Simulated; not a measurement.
**Ti2TeAs2: from a guess to a relaxed structure**

Where does this trial cell of Ti2TeAs2 go when cell and atoms are let free?

Computed with an electronic-structure code (DFT PBE, scalar-relativistic, plane waves, PAW, unless a step's input says otherwise).

### Step 1. Starting point

The structure is hexagonal, space group P6/mmm (No. 191). Conventional cell: a = 4.251 Å, b = 4.251 Å, c = 6.848 Å, α = 90.00°, β = 90.00°, γ = 120.00°. Around Ti (site symmetry -6m2) lie 3 Ti at 2.45 Å. Te (site symmetry 6/mmm) has 6 As at 2.45 Å in its first shell of neighbours. As (site symmetry -6m2) has 3 Te at 2.45 Å and 3 As at 2.45 Å in its first shell of neighbours.

As a file:

```cif
data_structure
_symmetry_space_group_name_H-M 'P6/mmm'
_symmetry_Int_Tables_number 191
_cell_length_a 4.2507
_cell_length_b 4.2507
_cell_length_c 6.8483
_cell_angle_alpha 90.000
_cell_angle_beta 90.000
_cell_angle_gamma 120.000
_cell_volume 107.16
loop_
_atom_site_label
_atom_site_type_symbol
_atom_site_symmetry_multiplicity
_atom_site_Wyckoff_symbol
_atom_site_fract_x
_atom_site_fract_y
_atom_site_fract_z
_atom_site_occupancy
Ti1 Ti 2 d 0.33333 0.66667 0.50000 1
Te1 Te 1 a 0.00000 0.00000 0.00000 1
As1 As 2 c 0.33333 0.66667 0.00000 1
```

Recipe of the guess: random cell by space group and Wyckoff sites (P6/mmm, No. 191). The dimensions are guesses.

### Step 2. A first look at the guess

File input.yaml:

```yaml
crystal:
  lattice:
    - [4.2506594, 0.0, 0.0]
    - [-2.1253297, 3.68117903, 0.0]
    - [0.0, 0.0, 6.84831288]
  atoms:
    - { symbol: Ti, position: [0.33333333, 0.66666667, 0.5] }
    - { symbol: Ti, position: [0.66666667, 0.33333333, 0.5] }
    - { symbol: Te, position: [0.0, 0.0, 0.0] }
    - { symbol: As, position: [0.33333333, 0.66666667, 0.0] }
    - { symbol: As, position: [0.66666667, 0.33333333, 0.0] }
basis:
  ecutwfc: 420
kpoints:
  mp_grid: { grid: [6, 6, 4] }
hamiltonian:
  xc: pbe
scf:
  occupations: { method: gaussian, width: 0.1 }
  lower_state_search: "off"
output:
  forces: true
  stress: true
  eigenvalues: true
```

Run with:

```console
> dft run input.yaml --threads 1 --pin off --max-ram 2560MiB --backend cpu --events-out ev --progress --plain --runs-dir out
```

What it wrote (excerpt; [...] marks lines left out):

```text
[...]
SCF converged after 9 iterations
Free energy (F): -21679.740212 eV
[...]
E sigma→0 (E₀):  -21679.710633 eV
Entropy (-TS):   -0.059158 eV (-11.832 meV/atom)
Fermi energy:    11.842897 eV
[...]
--- Forces (eV/Å), atoms counted from 1 ---
  atom   1  Ti    -0.00000000     0.00000000     0.00000000
  atom   2  Ti     0.00000000    -0.00000000     0.00000000
  atom   3  Te     0.00000000     0.00000000     0.00000000
  atom   4  As     0.00000000    -0.00000000     0.00000000
  atom   5  As     0.00000000     0.00000000     0.00000000
[...]
--- Stress (GPa, compression-positive) ---
       55.172945       0.000000       0.000000
        0.000000      55.172945       0.000000
        0.000000       0.000000     -12.309065
  P = ⅓ Tr σ = 32.6789 GPa (326.789 kbar)
--- Band table (eV; the first three rows and the last of 21) ---
[...]
```

Wall time 6.5 s (1 thread of Arm Neoverse V1, shared host); peak memory 0.41 GiB.

Read-out: pressure 32.7 GPa, largest force 0.00 eV/Å, gap on this mesh none (metal). A guess like this is first relaxed loosely on the coarse mesh.

(Continued in part 2 of 4.)
